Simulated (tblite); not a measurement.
# GFN2-xTB run of SnIClF (SMILES [F][Sn]([Cl])[I])

What is the vertical electron affinity of SnIClF at GFN2-xTB? 

The results are computed with tblite 0.8.0.

16 further runs of the same task are left out: 16 set aside as unsound or not needed.

**1. Starting point**

The species is SnIClF (4 atoms), meant as a doublet with charge 0. SMILES: `[F][Sn]([Cl])[I]`. Geometry: a GFN2-xTB relaxation, a rough one for these elements and not checked as a minimum.

Bond lengths: F1–Sn2 2.107 Å, Sn2–Cl3 2.421 Å, Sn2–I4 2.778 Å. Angles: F1–Sn2–Cl3 107.2°, F1–Sn2–I4 105.8°, Cl3–Sn2–I4 110.5°.

**2. Energy and gradient at GFN2-xTB**

File calc.py:

```python
# GFN2-xTB energy and gradient with ASE
import json
import numpy as np
from ase import Atom, Atoms
from tblite.ase import TBLite
from ase.units import kJ, mol as mol_
from ase.units import Debye

system = Atoms([
    Atom("F", (-1.270140, -0.706320, 1.449590)),
    Atom("Sn", (0.156450, 0.472810, 0.443240)),
    Atom("Cl", (2.114210, -0.909300, 0.098760)),
    Atom("I", (-1.000530, 1.142820, -1.991590)),
])
start = system.get_positions()

system.calc = TBLite(
    method="GFN2-xTB",
    charge=0,
    multiplicity=2,
    accuracy=0.1,
    spin_polarization=1.0,
)
print(f"Potential energy: {system.get_potential_energy() / (kJ / mol_):.6f} kJ/mol")
print(f"Dipole: {np.linalg.norm(system.get_dipole_moment()) / Debye:.4f} D")
for a, q in zip(system, system.get_charges()):
    print(f"{a.symbol}{a.index + 1} {q:+.4f}")
print("Forces (eV/angstrom):")
for a, F in zip(system, system.get_forces()):
    print(f"{a.symbol:<2} {F[0]:11.6f} {F[1]:11.6f} {F[2]:11.6f}")
json.dump(dict(energy=system.get_potential_energy(), forces=system.get_forces().tolist(), dipole=system.get_dipole_moment().tolist(), charges=system.get_charges().tolist(),
               symbols=system.get_chemical_symbols(), start=start.tolist(), final=system.positions.tolist()), open("results.json", "w"))
```

Started as:

```console
python calc.py
```

What it wrote:

```text
------------------------------------------------------------
  cycle        total energy    energy error   density error
------------------------------------------------------------
      1     -15.10322569682  -1.5106379E+01   3.9115693E-01
      2     -14.68209054659   4.2113515E-01   6.4898266E-01
      3     -15.33444275808  -6.5235221E-01   3.0574535E-01
      4     -15.08199789498   2.5244486E-01   4.3674780E-01
      5     -15.09145205372  -9.4541587E-03   3.8699336E-01
      6     -15.28670222522  -1.9525017E-01   2.2418305E-01
      7     -15.23157951210   5.5122713E-02   2.5112654E-01
      8     -15.26064708304  -2.9067571E-02   2.0312505E-01
      9     -15.34431894745  -8.3671864E-02   3.5468747E-02
     10     -15.34698736108  -2.6684136E-03   3.2745549E-02
     11     -15.34702533944  -3.7978359E-05   3.3895345E-02
     12     -15.34564079130   1.3845481E-03   3.0080893E-02
     13     -15.34659437890  -9.5358760E-04   1.9413022E-02
     14     -15.34721475282  -6.2037392E-04   3.9661391E-03
     15     -15.34721623751  -1.4846916E-06   2.4555586E-03
     16     -15.34721655262  -3.1511289E-07   1.2586105E-03
     17     -15.34722132130  -4.7686789E-06   3.8042854E-04
     18     -15.34722152045  -1.9914767E-07   3.2888129E-04
     19     -15.34722140953   1.1092076E-07   3.1528268E-04
     20     -15.34722147508  -6.5549978E-08   2.2865260E-04
     21     -15.34722155583  -8.0752590E-08   5.9984028E-05
     22     -15.34722155605  -2.1790392E-10   1.1559817E-05
     23     -15.34722155624  -1.8640911E-10   5.8568990E-06
     24     -15.34722155628  -4.6799897E-11   2.7502959E-06
     25     -15.34722155629  -4.1513459E-12   2.0371500E-06
     26     -15.34722155630  -9.8534514E-12   8.4974320E-07
------------------------------------------------------------

 total:                                   0.021 sec
Potential energy: -40294.124652 kJ/mol
Dipole: 5.2677 D
F1 -0.3457
Sn2 +0.5686
Cl3 -0.1640
I4 -0.0589
Forces (eV/angstrom):
F    -0.012488   -0.006661    0.011004
Sn   -0.000409    0.008520   -0.010651
Cl    0.013086   -0.004861   -0.000425
I    -0.000189    0.003002    0.000073
```

Run time: 0.33 s. Hardware: 1 thread of Intel Xeon at 2.70GHz, shared host.

**3. The singlet anion, same level**

File molecule.xyz:

```xyz
4

F     -1.270140    -0.706320     1.449590
Sn     0.156450     0.472810     0.443240
Cl     2.114210    -0.909300     0.098760
I     -1.000530     1.142820    -1.991590
```

File job.py:

```python
import json
import numpy as np
from tblite.interface import Calculator
from tblite.interface import symbols_to_numbers

symbols = list(map(str, np.loadtxt("molecule.xyz", skiprows=2, usecols=0, dtype=str, ndmin=1)))
numbers = np.array(symbols_to_numbers(symbols))
positions = np.loadtxt("molecule.xyz", skiprows=2, usecols=(1, 2, 3), ndmin=2) / 0.529177210903

tb = Calculator("GFN2-xTB", numbers, positions, charge=-1, uhf=0)
tb.set("accuracy", 0.1)
tb.add("spin-polarization", 1.0)
res = tb.singlepoint()

print(f"E(total): {res.get('energy') * 627.5095:.8f} kcal/mol")
eps = np.atleast_2d(res.get("orbital-energies")) * 27.211386
occ = np.atleast_2d(res.get("orbital-occupations"))
filled = occ.sum(axis=0) if eps.shape[0] == 1 else occ[0]
homo = np.nonzero(filled > 0.5)[0].max()
print("  MO   occupation   energy/eV")
for i in range(max(0, homo - 4), min(eps.shape[1], homo + 5)):
    print(f"{i + 1:4d} {filled[i]:10.4f} {eps[0, i]:12.4f}")
mu = res.get("dipole") * 2.541746
print(f"dipole: {np.linalg.norm(mu):.4f} D, components " + " ".join(f"{c:.4f}" for c in mu))
q = res.get("charges")
g = res.get("gradient")
print("atom     charge      dE/dx        dE/dy        dE/dz   (Eh/bohr)")
for i, s in enumerate(symbols):
    print(f"{s:<2}{i + 1:<3} {q[i]:9.4f} {g[i, 0]:12.7f} {g[i, 1]:12.7f} {g[i, 2]:12.7f}")
print(f"gradient norm {np.linalg.norm(g):.6f} Eh/bohr")
out = {k: np.asarray(res.get(k)).tolist() for k in ("energy", "gradient", "charges", "dipole", "orbital-energies", "orbital-occupations")}
out.update(symbols=symbols, positions=(positions * 0.529177210903).tolist())
json.dump(out, open("results.json", "w"))
```

Started as:

```console
python job.py
```

What it wrote:

```text
------------------------------------------------------------
  cycle        total energy    energy error   density error
------------------------------------------------------------
      1     -15.13239187570  -1.5135546E+01   4.8020708E-01
      2     -14.21000562662   9.2238625E-01   9.9079101E-01
      3     -15.66618457994  -1.4561790E+00   2.1694630E-01
      4     -15.67046533849  -4.2807586E-03   2.6951745E-01
      5     -15.65883278206   1.1632556E-02   1.7186078E-01
      6     -15.52516750079   1.3366528E-01   2.7958781E-01
      7     -15.63621715335  -1.1104965E-01   1.3466970E-01
      8     -15.67507160361  -3.8854450E-02   4.8744243E-02
      9     -15.67646892885  -1.3973252E-03   2.1493917E-02
     10     -15.67759148804  -1.1225592E-03   1.2856566E-02
     11     -15.67817277598  -5.8128795E-04   2.5638727E-03
     12     -15.67819009906  -1.7323074E-05   1.2677556E-03
     13     -15.67818854728   1.5517803E-06   1.5862929E-03
     14     -15.67818979269  -1.2454132E-06   1.0566001E-03
     15     -15.67818887921   9.1348071E-07   9.6880980E-04
     16     -15.67819083653  -1.9573226E-06   3.1634768E-04
     17     -15.67819096913  -1.3259404E-07   9.2805145E-05
     18     -15.67819098463  -1.5503046E-08   6.0510585E-05
     19     -15.67819099902  -1.4386194E-08   1.8279235E-05
     20     -15.67819099953  -5.1184301E-10   1.0944613E-05
     21     -15.67819099995  -4.2086157E-10   5.1332851E-06
     22     -15.67819100005  -1.0316192E-10   4.3379353E-07
------------------------------------------------------------

 total:                                   0.012 sec
E(total): -9838.21379535 kcal/mol
  MO   occupation   energy/eV
   9     1.0000      -7.2987
  10     1.0000      -7.1957
  11     1.0000      -6.8963
  12     1.0000      -6.8437
  13     1.0000      -6.3522
  14     0.0000      -0.1430
  15     0.0000       0.3565
  16     0.0000       0.6394
  17     0.0000       2.9723
dipole: 6.2181 D, components 2.1940 1.8338 5.5217
atom     charge      dE/dx        dE/dy        dE/dz   (Eh/bohr)
F 1     -0.5214    0.0105248    0.0102034   -0.0049435
Sn2      0.4845    0.0010039   -0.0241003   -0.0115855
Cl3     -0.5625   -0.0153874    0.0135089    0.0059615
I 4     -0.4006    0.0038586    0.0003880    0.0105675
gradient norm 0.039203 Eh/bohr
```

It took 0.22 s on 1 thread of Intel Xeon at 2.70GHz, shared host.

**4. Results**

At GFN2-xTB:

| quantity | value |
| --- | --- |
| doublet SnIClF: total energy | -15.34722 Eh |
| doublet SnIClF: dipole moment | 5.27 D |
| doublet SnIClF: largest force on an atom | 0.018 eV/Å |
| singlet anion: total energy | -15.67819 Eh |
| singlet anion: HOMO energy | -6.35 eV |
| singlet anion: LUMO energy | -0.14 eV |
| singlet anion: HOMO–LUMO gap | 6.21 eV |
| singlet anion: largest force on an atom | 1.376 eV/Å |
| vertical electron affinity (to the singlet anion) | 9.006 eV |

In words: At fixed nuclei the extra electron is bound by 9.01 eV (869 kJ/mol). A minimal valence basis can't be trusted even for the sign of an electron affinity. No empirical shift is applied, and without it xTB methods put this difference several eV too high.
